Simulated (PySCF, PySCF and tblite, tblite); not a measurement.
# C₅H₅NO₂: telling isomers apart by computed NMR, part 4 of 4

PySCF and tblite. Atoms count from 0. The steps go on from the part before.

### Step 22. Averages, isomer B: properties at wB97X-D/pcSseg-1 in tetrahydrofuran

What the job is given:

```
{"job": {"study": "conf", "smiles": "COC(=O)/C=C/C#N", "search": {"seed": 9039, "n_embed": 90, "ff_keep": 18, "window": 2.5, "nmax": 5, "temps": [250, 298.15, 350], "t_ref": 298.15, "order": 0.0005}, "level": {"nmr": {"xc": "wB97X-D", "basis": "pcSseg-1", "solvent": "tetrahydrofuran"}, "sp": {"xc": "OPBE", "basis": "pcseg-1", "solvent": "tetrahydrofuran"}, "alter": {"geometry": "GFN1-xTB"}, "change": "wB97X-D/pcSseg-1; solvent tetrahydrofuran; energies OPBE/pcseg-1; GFN1-xTB geometries"}, "kind": "conf"}, "charge": 0, "multiplicity": 1}
C     -2.602248     0.597518     0.064305
O     -1.203376     0.885170     0.070359
C     -0.396014    -0.171256    -0.039800
O     -0.784705    -1.307764    -0.139965
C      1.033064     0.225318    -0.023682
C      1.981480    -0.714478    -0.124478
C      3.368508    -0.431589    -0.118133
N      4.496206    -0.200187    -0.112602
H     -2.852850    -0.058692     0.902347
H     -2.879187     0.106287    -0.872568
H     -3.121651     1.550105     0.160569
H      1.257832     1.280670     0.070978
H      1.698553    -1.760615    -0.217227
```

Log:

```text
conformer  sym    E(xTB)   E(DFT)   G(298.15 K)  weight  dipole/D
    1     Cs      0.000    0.000    0.000   0.7406    5.143
    2     Cs      0.999    0.699    0.622   0.2594    4.758

mean shielding (ppm) by class
class atoms           250 K   298.15 K      350 K
  0 C  0            130.103    130.119    130.132
  1 O  1            138.435    139.162    139.775
  2 C  2             12.628     12.721     12.798
  3 O  3            -72.229    -73.799    -75.122
  4 C  4             33.597     33.566      33.54
  5 C  5             63.106     63.122     63.137
  6 C  6             61.621     61.633     61.643
  7 N  7            -47.315    -47.369    -47.415
  8 H  8,9,10        27.578      27.58     27.581
  9 H  11            24.696       24.7     24.704
 10 H  12            24.845     24.851     24.856
```

It took 45 s on 1 thread of Arm Neoverse V2, shared host. This counts the runs that the step sums up.

Against the first level, at 298 K (shieldings, ppm; largest changes first):

| atoms | WP04/pcSseg-1 in tetrahydrofuran | wB97X-D/pcSseg-1 in tetrahydrofuran | change |
| --- | --- | --- | --- |
| O1 | 116.8 | 139.2 | +22.3 |
| C0 | 117.0 | 130.1 | +13.1 |
| C2 | 0.0 | 12.7 | +12.7 |
| C4 | 24.0 | 33.6 | +9.6 |
| O3 | -82.6 | -73.8 | +8.8 |
| C5 | 55.6 | 63.1 | +7.5 |
| C6 | 54.2 | 61.6 | +7.4 |
| N7 | -53.5 | -47.4 | +6.1 |
| H12 | 25.38 | 24.85 | -0.53 |
| H11 | 25.18 | 24.70 | -0.48 |

Weights: from PBE0/def2-SVP in tetrahydrofuran energies 1: 73 %, 2: 27 %; from OPBE/pcseg-1 in tetrahydrofuran energies 1: 74 %, 2: 26 % (with a dispersion term where the level has one and the same thermal terms, so they don't follow from the SCF energies alone). Times: 68 s and 45 s.

### Step 23. Shieldings, isomer B, conformer 1: KT2/pcSseg-1 in acetonitrile

What the job is given:

```
{"job": {"xc": "KT2", "basis": "pcSseg-1", "solvent": "acetonitrile", "scf": {"conv": 1e-06}, "kind": "nmr", "pop": false}, "charge": 0, "multiplicity": 1}
C     -2.592738     0.609546     0.065593
O     -1.195908     0.867854     0.068978
C     -0.398800    -0.199370    -0.042792
O     -0.794514    -1.333618    -0.142615
C      1.025293     0.203186    -0.026063
C      1.986018    -0.719746    -0.124951
C      3.357918    -0.409129    -0.115430
N      4.478033    -0.164823    -0.108460
H     -2.859267    -0.042139     0.900303
H     -2.885088     0.122157    -0.866826
H     -3.080817     1.575597     0.162490
H      1.230491     1.258721     0.068396
H      1.724990    -1.767750    -0.218518
```

Log:

```text
final grid: 116312 points
cycle   1  E = -404.9724447778  dE =  1.267e+00  |g| = 1.044e+00  |ddm| = 3.449e+00
cycle   2  E = -404.1000860368  dE =  8.724e-01  |g| = 2.244e+00  |ddm| = 3.297e+00
cycle   3  E = -405.1231019337  dE = -1.023e+00  |g| = 5.013e-01  |ddm| = 2.782e+00
cycle   4  E = -405.1714494458  dE = -4.835e-02  |g| = 1.771e-01  |ddm| = 4.412e-01
cycle   5  E = -405.1767185150  dE = -5.269e-03  |g| = 5.052e-02  |ddm| = 1.411e-01
cycle   6  E = -405.1773092920  dE = -5.908e-04  |g| = 1.134e-02  |ddm| = 4.694e-02
cycle   7  E = -405.1773358891  dE = -2.660e-05  |g| = 3.797e-03  |ddm| = 1.158e-02
cycle   8  E = -405.1773384496  dE = -2.561e-06  |g| = 2.069e-03  |ddm| = 4.280e-03
cycle   9  E = -405.1773393786  dE = -9.290e-07  |g| = 6.498e-04  |ddm| = 1.838e-03
converged SCF energy = -405.1773393786

GIAO shielding tensors (ppm)
atom      isotropic    diamagn.    paramagn.     s11        s22        s33       span
  0 C      130.447     244.421    -113.974     99.013    115.167    177.159     78.146
  1 O      117.991     401.943    -283.952    -58.814    193.500    219.287    278.101
  2 C       21.611     251.896    -230.285    -60.589     57.447     67.976    128.565
  3 O      -38.351     405.595    -443.947   -261.806   -184.773    331.525    593.331
  4 C       44.520     254.796    -210.275    -63.445     55.598    141.408    204.854
  5 C       76.530     253.757    -177.227    -22.167     87.526    164.230    186.396
  6 C       69.459     257.041    -187.582    -39.696    -35.622    283.695    323.391
  7 N      -26.582     341.970    -368.552   -152.432   -151.083    223.770    376.202
  8 H       27.394      28.335      -0.941     23.851     25.239     33.093      9.242
  9 H       27.394      28.257      -0.863     23.851     25.239     33.092      9.241
 10 H       27.397      27.375       0.022     23.948     25.910     32.333      8.385
 11 H       24.783      32.330      -7.547     22.298     22.772     29.280      6.981
 12 H       25.020      29.149      -4.130     21.898     25.406     27.755      5.857
```

It took 11 s on 1 thread of Arm Neoverse V2, shared host.

This run: HOMO -7.16 eV, LUMO -3.45 eV; dipole 5.17 D.

### Step 24. Single-point energy, isomer B, conformer 1: OPBE/6-31+G* in acetonitrile

The job, as its differences from that of step 23:

```diff
@@ -1,2 +1,2 @@
-{"job": {"xc": "KT2", "basis": "pcSseg-1", "solvent": "acetonitrile", "scf": {"conv": 1e-06}, "kind": "nmr", "pop": false}, "charge": 0, "multiplicity": 1}
+{"job": {"xc": "OPBE", "basis": "6-31+G*", "solvent": "acetonitrile", "kind": "sp"}, "charge": 0, "multiplicity": 1}
 C     -2.592738     0.609546     0.065593
```

Log:

```text
coarse grid: 11768 points
cycle   1  E = -398.4897223498  dE =  1.200e+00  |g| = 8.726e-01  |ddm| = 1.051e+01
cycle   2  E = -397.7694130537  dE =  7.203e-01  |g| = 2.012e+00  |ddm| = 2.029e+01
cycle   3  E = -398.6045357938  dE = -8.351e-01  |g| = 4.302e-01  |ddm| = 2.005e+01
cycle   4  E = -398.6419440320  dE = -3.741e-02  |g| = 1.408e-01  |ddm| = 1.045e+00
cycle   5  E = -398.6454691069  dE = -3.525e-03  |g| = 4.387e-02  |ddm| = 2.901e-01
cycle   6  E = -398.6459269417  dE = -4.578e-04  |g| = 1.025e-02  |ddm| = 9.093e-02
cycle   7  E = -398.6459488585  dE = -2.192e-05  |g| = 3.436e-03  |ddm| = 3.881e-02
cycle   8  E = -398.6459510674  dE = -2.209e-06  |g| = 1.808e-03  |ddm| = 9.734e-03
final grid: 116312 points
cycle   9  E = -398.5438603190  dE =  2.807e-05  |g| = 3.199e-02  |ddm| = 5.890e-01
cycle  10  E = -398.5431971404  dE =  6.632e-04  |g| = 6.626e-02  |ddm| = 2.660e-01
cycle  11  E = -398.5440500023  dE = -8.529e-04  |g| = 7.313e-03  |ddm| = 2.063e-01
cycle  12  E = -398.5440609979  dE = -1.100e-05  |g| = 1.632e-03  |ddm| = 1.470e-02
cycle  13  E = -398.5440615981  dE = -6.001e-07  |g| = 2.961e-04  |ddm| = 4.857e-03
cycle  14  E = -398.5440616109  dE = -1.286e-08  |g| = 1.900e-04  |ddm| = 8.290e-04
cycle  15  E = -398.5440616184  dE = -7.512e-09  |g| = 6.010e-05  |ddm| = 4.916e-04
cycle  16  E = -398.5440616192  dE = -7.748e-10  |g| = 1.706e-05  |ddm| = 3.016e-04
converged SCF energy = -398.5440616192
```

Run time: 7.7 s. Hardware: 1 thread of Arm Neoverse V2, shared host.

In short: HOMO -6.93 eV, LUMO -3.41 eV; dipole 5.26 D.

### Step 25. Shieldings, isomer B, conformer 2: KT2/pcSseg-1 in acetonitrile

What the job is given:

```
{"job": {"xc": "KT2", "basis": "pcSseg-1", "solvent": "acetonitrile", "scf": {"conv": 1e-06}, "kind": "nmr", "pop": false}, "charge": 0, "multiplicity": 1}
C     -2.417677     0.301096    -0.179020
O     -1.060267     0.033515     0.142920
C     -0.161945     0.363704    -0.794721
O     -0.452478     0.857695    -1.854523
C      1.227546     0.056137    -0.388188
C      1.545372    -0.489495     0.789099
C      2.873824    -0.774866     1.158471
N      3.950409    -1.012724     1.472361
H     -2.560263     1.367855    -0.362828
H     -3.002558    -0.021631     0.678181
H     -2.710461    -0.250755    -1.074450
H      1.978827     0.308698    -1.123264
H      0.785281    -0.738744     1.518235
```

Log:

```text
final grid: 116312 points
cycle   1  E = -404.9709232415  dE =  1.265e+00  |g| = 1.045e+00  |ddm| = 3.454e+00
cycle   2  E = -404.0931594962  dE =  8.778e-01  |g| = 2.245e+00  |ddm| = 3.221e+00
cycle   3  E = -405.1225989493  dE = -1.029e+00  |g| = 4.940e-01  |ddm| = 2.677e+00
cycle   4  E = -405.1703691851  dE = -4.777e-02  |g| = 1.784e-01  |ddm| = 4.750e-01
cycle   5  E = -405.1756978372  dE = -5.329e-03  |g| = 5.313e-02  |ddm| = 1.490e-01
cycle   6  E = -405.1763031575  dE = -6.053e-04  |g| = 1.594e-02  |ddm| = 5.005e-02
cycle   7  E = -405.1763404145  dE = -3.726e-05  |g| = 9.551e-03  |ddm| = 1.610e-02
cycle   8  E = -405.1763590688  dE = -1.865e-05  |g| = 2.450e-03  |ddm| = 7.673e-03
cycle   9  E = -405.1763604409  dE = -1.372e-06  |g| = 6.095e-04  |ddm| = 2.549e-03
cycle  10  E = -405.1763604956  dE = -5.468e-08  |g| = 4.112e-04  |ddm| = 8.269e-04
converged SCF energy = -405.1763604956

GIAO shielding tensors (ppm)
atom      isotropic    diamagn.    paramagn.     s11        s22        s33       span
  0 C      131.051     243.891    -112.840     98.857    116.506    177.789     78.932
  1 O      141.571     403.482    -261.912    -49.944    228.781    245.875    295.819
  2 C       23.625     251.941    -228.316    -59.363     56.730     73.507    132.870
  3 O      -86.511     404.636    -491.147   -354.131   -203.136    297.734    651.866
  4 C       44.329     253.888    -209.559    -63.817     61.592    135.213    199.030
  5 C       75.678     254.230    -178.552    -25.693     90.474    162.253    187.946
  6 C       69.638     256.979    -187.341    -38.409    -36.060    283.383    321.792
  7 N      -28.825     341.945    -370.769   -154.865   -148.543    216.934    371.798
  8 H       27.468      28.169      -0.701     23.870     25.179     33.355      9.484
  9 H       27.435      28.041      -0.606     23.826     25.974     32.505      8.679
 10 H       27.470      28.166      -0.695     23.869     25.180     33.361      9.491
 11 H       24.877      30.220      -5.343     22.528     23.040     29.063      6.535
 12 H       25.082      30.457      -5.375     21.365     25.473     28.409      7.045
```

It took 11 s on 1 thread of Arm Neoverse V2, shared host.

Key values: HOMO -7.14 eV, LUMO -3.44 eV; dipole 4.80 D.

### Step 26. Single-point energy, isomer B, conformer 2: OPBE/6-31+G* in acetonitrile

The job, as its differences from that of step 25:

```diff
@@ -1,2 +1,2 @@
-{"job": {"xc": "KT2", "basis": "pcSseg-1", "solvent": "acetonitrile", "scf": {"conv": 1e-06}, "kind": "nmr", "pop": false}, "charge": 0, "multiplicity": 1}
+{"job": {"xc": "OPBE", "basis": "6-31+G*", "solvent": "acetonitrile", "kind": "sp"}, "charge": 0, "multiplicity": 1}
 C     -2.417677     0.301096    -0.179020
```

Log:

```text
coarse grid: 11768 points
cycle   1  E = -398.4882367257  dE =  1.198e+00  |g| = 8.728e-01  |ddm| = 9.966e+00
cycle   2  E = -397.7671973325  dE =  7.210e-01  |g| = 2.009e+00  |ddm| = 3.321e+01
cycle   3  E = -398.6026766733  dE = -8.355e-01  |g| = 4.300e-01  |ddm| = 3.237e+01
cycle   4  E = -398.6406915433  dE = -3.801e-02  |g| = 1.380e-01  |ddm| = 8.129e-01
cycle   5  E = -398.6440392335  dE = -3.348e-03  |g| = 4.473e-02  |ddm| = 2.975e-01
cycle   6  E = -398.6444756644  dE = -4.364e-04  |g| = 1.476e-02  |ddm| = 1.307e-01
cycle   7  E = -398.6445100009  dE = -3.434e-05  |g| = 8.249e-03  |ddm| = 6.152e-02
cycle   8  E = -398.6445244184  dE = -1.442e-05  |g| = 1.766e-03  |ddm| = 1.668e-02
cycle   9  E = -398.6445251675  dE = -7.490e-07  |g| = 5.339e-04  |ddm| = 5.588e-03
final grid: 116312 points
cycle  10  E = -398.5425176079  dE =  2.475e-05  |g| = 3.169e-02  |ddm| = 3.759e-01
cycle  11  E = -398.5418637152  dE =  6.539e-04  |g| = 6.560e-02  |ddm| = 3.930e-01
cycle  12  E = -398.5427032001  dE = -8.395e-04  |g| = 8.151e-03  |ddm| = 2.948e-01
cycle  13  E = -398.5427161447  dE = -1.294e-05  |g| = 1.391e-03  |ddm| = 2.365e-02
cycle  14  E = -398.5427165711  dE = -4.264e-07  |g| = 2.593e-04  |ddm| = 2.519e-03
cycle  15  E = -398.5427165837  dE = -1.263e-08  |g| = 1.310e-04  |ddm| = 8.085e-04
cycle  16  E = -398.5427165866  dE = -2.897e-09  |g| = 7.176e-05  |ddm| = 2.723e-04
cycle  17  E = -398.5427165878  dE = -1.206e-09  |g| = 9.859e-06  |ddm| = 2.082e-04
cycle  18  E = -398.5427165878  dE = -2.217e-11  |g| = 4.219e-06  |ddm| = 3.266e-05
converged SCF energy = -398.5427165878
```

Run time: 7.8 s. Hardware: 1 thread of Arm Neoverse V2, shared host.

In short: HOMO -6.93 eV, LUMO -3.41 eV; dipole 4.92 D.

### Step 27. Averages, isomer B: properties at KT2/pcSseg-1 in acetonitrile

What the job is given:

```
{"job": {"study": "conf", "smiles": "COC(=O)/C=C/C#N", "search": {"seed": 9039, "n_embed": 90, "ff_keep": 18, "window": 2.5, "nmax": 5, "temps": [250, 298.15, 350], "t_ref": 298.15, "order": 0.0005}, "level": {"nmr": {"xc": "KT2", "basis": "pcSseg-1", "solvent": "acetonitrile", "scf": {"conv": 1e-06}}, "sp": {"xc": "OPBE", "basis": "6-31+G*", "solvent": "acetonitrile"}, "change": "KT2/pcSseg-1; solvent acetonitrile; energies OPBE/6-31+G*; conv 1e-06"}, "kind": "conf"}, "charge": 0, "multiplicity": 1}
C     -2.592738     0.609546     0.065593
O     -1.195908     0.867854     0.068978
C     -0.398800    -0.199370    -0.042792
O     -0.794514    -1.333618    -0.142615
C      1.025293     0.203186    -0.026063
C      1.986018    -0.719746    -0.124951
C      3.357918    -0.409129    -0.115430
N      4.478033    -0.164823    -0.108460
H     -2.859267    -0.042139     0.900303
H     -2.885088     0.122157    -0.866826
H     -3.080817     1.575597     0.162490
H      1.230491     1.258721     0.068396
H      1.724990    -1.767750    -0.218518
```

Log:

```text
conformer  sym    E(xTB)   E(DFT)   G(298.15 K)  weight  dipole/D
    1     Cs      0.000    0.000    0.000   0.7347    5.263
    2     Cs      0.999    0.681    0.604   0.2653    4.917

mean shielding (ppm) by class
class atoms           250 K   298.15 K      350 K
  0 C  0            130.582    130.607    130.628
  1 O  1            123.281    124.246    125.055
  2 C  2             22.063     22.145     22.214
  3 O  3            -49.156    -51.127    -52.778
  4 C  4             44.477      44.47     44.463
  5 C  5             76.339     76.304     76.275
  6 C  6             69.499     69.507     69.513
  7 N  7            -27.085    -27.177    -27.254
  8 H  8,9,10        27.409     27.412     27.414
  9 H  11            24.804     24.808     24.811
 10 H  12            25.034     25.036     25.038
```

Wall time 38 s (1 thread of Arm Neoverse V2, shared host). This counts the runs that the step sums up.

Against the first level, at 298 K (shieldings, ppm; largest changes first):

| atoms | WP04/pcSseg-1 in tetrahydrofuran | KT2/pcSseg-1 in acetonitrile | change |
| --- | --- | --- | --- |
| O3 | -82.6 | -51.1 | +31.5 |
| N7 | -53.5 | -27.2 | +26.3 |
| C2 | 0.0 | 22.1 | +22.2 |
| C5 | 55.6 | 76.3 | +20.7 |
| C4 | 24.0 | 44.5 | +20.5 |
| C6 | 54.2 | 69.5 | +15.3 |
| C0 | 117.0 | 130.6 | +13.6 |
| O1 | 116.8 | 124.2 | +7.4 |
| H8, H9, H10 | 27.88 | 27.41 | -0.47 |
| H11 | 25.18 | 24.81 | -0.37 |

Weights: from PBE0/def2-SVP in tetrahydrofuran energies 1: 73 %, 2: 27 %; from OPBE/6-31+G* in acetonitrile energies 1: 73 %, 2: 27 % (with a dispersion term where the level has one and the same thermal terms, so they don't follow from the SCF energies alone). Times: 68 s and 38 s.

### Step 28. The test of assignment

What the job is given:

```
{"job": {"study": "set", "relation": "E/Z isomers", "members": [{"smiles": "[CH3:1][O:2][C:3](=[O:4])/[CH:5]=[CH:6]\\[C:7]#[N:8]"}, {"smiles": "[CH3:1][O:2][C:3](=[O:4])/[CH:5]=[CH:6]/[C:7]#[N:8]"}], "charge": 0, "search": {"seed": 9039, "n_embed": 90, "ff_keep": 18, "window": 2.5, "nmax": 5, "temps": [250, 298.15, 350], "t_ref": 298.15, "order": 0.0005}, "level": {"nmr": {"xc": "WP04", "basis": "pcSseg-1", "solvent": "tetrahydrofuran"}, "sp": {"xc": "PBE0", "basis": "def2-SVP", "solvent": "tetrahydrofuran"}, "j": {"xc": "B3LYP", "basis": {"default": "6-31G*", "H": "pcJ-1"}, "nuclei": ["H", "F", "P", "Si", "B"]}}, "dp4": {"C": [2.0, 10], "H": [0.12, 10]}, "second_levels": [{"nmr": {"xc": "wB97X-D", "basis": "pcSseg-1", "solvent": "tetrahydrofuran"}, "wide": true, "sp": {"xc": "OPBE", "basis": "pcseg-1", "solvent": "tetrahydrofuran"}, "alter": {"geometry": "GFN1-xTB"}, "change": "wB97X-D/pcSseg-1; solvent tetrahydrofuran; energies OPBE/pcseg-1; GFN1-xTB geometries"}, {"nmr": {"xc": "KT2", "basis": "pcSseg-1", "solvent": "acetonitrile", "scf": {"conv": 1e-06}}, "wide": true, "sp": {"xc": "OPBE", "basis": "6-31+G*", "solvent": "acetonitrile"}, "change": "KT2/pcSseg-1; solvent acetonitrile; energies OPBE/6-31+G*; conv 1e-06"}], "kind": "set"}, "charge": 0, "multiplicity": 1}
C      2.001846     0.628050    -0.173566
O      0.645553     0.233972    -0.028441
C      0.263883    -0.145617     1.191693
O      0.993373    -0.170120     2.152111
C     -1.163833    -0.538962     1.250554
C     -2.012302    -0.526925     0.218801
C     -1.690931    -0.138261    -1.097850
N     -1.516711     0.159902    -2.191137
H      2.666301    -0.196908     0.091781
H      2.123170     0.899651    -1.218571
H      2.220702     1.478480     0.475541
H     -1.490921    -0.851689     2.231692
H     -3.044518    -0.831086     0.348382
```

Log:

```text
isomer  G rel   conformers  SMILES
A     1.491      2   COC(=O)/C=C\C#N
B     0.000      2   COC(=O)/C=C/C#N

signals of isomer B at the second level: probabilities [0.00074, 0.99926]

signals of isomer B at the second level: probabilities [0.01797, 0.98203]
```

The 2 candidates (E/Z isomers), with energies and dipoles from their ensembles above, at 298 K; shieldings at WP04/pcSseg-1 in tetrahydrofuran:

| isomer | SMILES | conformers | ΔE | ΔG | μ rms (D) |
| --- | --- | --- | --- | --- | --- |
| A | COC(=O)/C=C\C#N | 2 | 1.31 | 1.49 | 5.41 |
| B | COC(=O)/C=C/C#N | 2 | 0.00 | 0.00 | 4.74 |

Energies in kcal/mol.

The signals of isomer B, computed at a second level (wB97X-D/pcSseg-1 in tetrahydrofuran on GFN1-xTB geometries), stand in for a spectrum. The test takes 5 C values, 3 H values (hydrogens on carbon alone). Each candidate's shieldings are matched to them by assigned atoms (like hydrogens of one group may swap) by a straight-line fit, or by a shift alone where signals are few or close (slope 1; a small slope inflates the errors), and the errors are weighed by Student-t tails (C: width 2.0 ppm, H: width 0.12 ppm).

| candidate | C slope | C mean error | C largest | H slope | H mean error | H largest | P(C) | P(H) | P(all) |
| --- | --- | --- | --- | --- | --- | --- | --- | --- | --- |
| A | 0.98 | 2.4 | 3.6 | 1.00 | 0.27 | 0.40 | 36.6 | 0.1 | 0.1 |
| B | 0.99 | 2.2 | 3.2 | 1.00 | 0.09 | 0.14 | 63.4 | 99.9 | 99.9 |

Errors in ppm, probabilities in per cent.

The signals of isomer B, computed at a second level (KT2/pcSseg-1 in acetonitrile), stand in for a spectrum. The test takes 5 C values, 3 H values (hydrogens on carbon alone). Each candidate's shieldings are matched to them by assigned atoms (like hydrogens of one group may swap) by a straight-line fit, or by a shift alone where signals are few or close (slope 1; a small slope inflates the errors), and the errors are weighed by Student-t tails (C: width 2.0 ppm, H: width 0.12 ppm).

| candidate | C slope | C mean error | C largest | H slope | H mean error | H largest | P(C) | P(H) | P(all) |
| --- | --- | --- | --- | --- | --- | --- | --- | --- | --- |
| A | 1.07 | 1.2 | 2.8 | 1.00 | 0.17 | 0.25 | 55.2 | 1.5 | 1.8 |
| B | 1.08 | 1.2 | 2.9 | 1.00 | 0.05 | 0.07 | 44.8 | 98.5 | 98.2 |

Errors in ppm, probabilities in per cent.

### Step 29. What came out

The summary covers parts 1 to 4.

| quantity | value |
| --- | --- |
| conformers, isomer A | 2; the first in weight is no. 2 (Cs), 73 % at 298 K |
| root-mean-square dipole, isomer A | 5.41 D |
| averaged ¹³C shifts, isomer A (WP04/pcSseg-1 in tetrahydrofuran) | 174.7, 150.2, 120.6, 118.9, 58.3 ppm |
| averaged ¹H shifts, isomer A (WP04/pcSseg-1 in tetrahydrofuran) | 6.88, 6.18, 4.10 ppm |
| conformers, isomer B | 2; the first in weight is no. 1 (Cs), 73 % at 298 K |
| root-mean-square dipole, isomer B | 4.74 D |
| averaged ¹³C shifts, isomer B (WP04/pcSseg-1 in tetrahydrofuran) | 175.8, 151.8, 121.5, 120.2, 58.8 ppm |
| averaged ¹H shifts, isomer B (WP04/pcSseg-1 in tetrahydrofuran) | 6.80, 6.60, 4.10 ppm |
| lowest in free energy | isomer B |
| signals of B (wB97X-D/pcSseg-1 in tetrahydrofuran on GFN1-xTB geometries) | best fit B, 100 % |
| signals of B (KT2/pcSseg-1 in acetonitrile) | best fit B, 98 % |

Conformer 2 leads for isomer A with 73 % at 298 K, and its share goes from 77 % at 250 K to 69 % at 350 K. xTB puts no. 1 lowest, DFT no. 2. Among conformers of isomer A over 5 %, H11 differs by 0.15 ppm, while the average moves by 0.01 ppm from 250 to 350 K. Conformer 1 leads for isomer B with 73 % at 298 K, and its share goes from 77 % at 250 K to 70 % at 350 K. Among conformers of isomer B over 5 %, C2 differs by 1.8 ppm, while the average moves by 0.1 ppm from 250 to 350 K. Between WP04/pcSseg-1 in tetrahydrofuran and wB97X-D/pcSseg-1 in tetrahydrofuran, O1 of isomer B changes most, by 22.3 ppm of raw shielding (the geometries differ too); the energies behind both averages, dispersion terms included where typed, rank the same conformer first. Going from WP04/pcSseg-1 in tetrahydrofuran to KT2/pcSseg-1 in acetonitrile moves O3 of isomer B most, by 31.5 ppm of raw shielding; the energies behind both averages, dispersion terms included where typed, rank the same conformer first. The test names the right isomer, B, with 100 %. The test names the right isomer, B, with 98 %. The stand-in spectrum is computed, so it shares conformers and some errors with the candidates; a measured one would test harder.
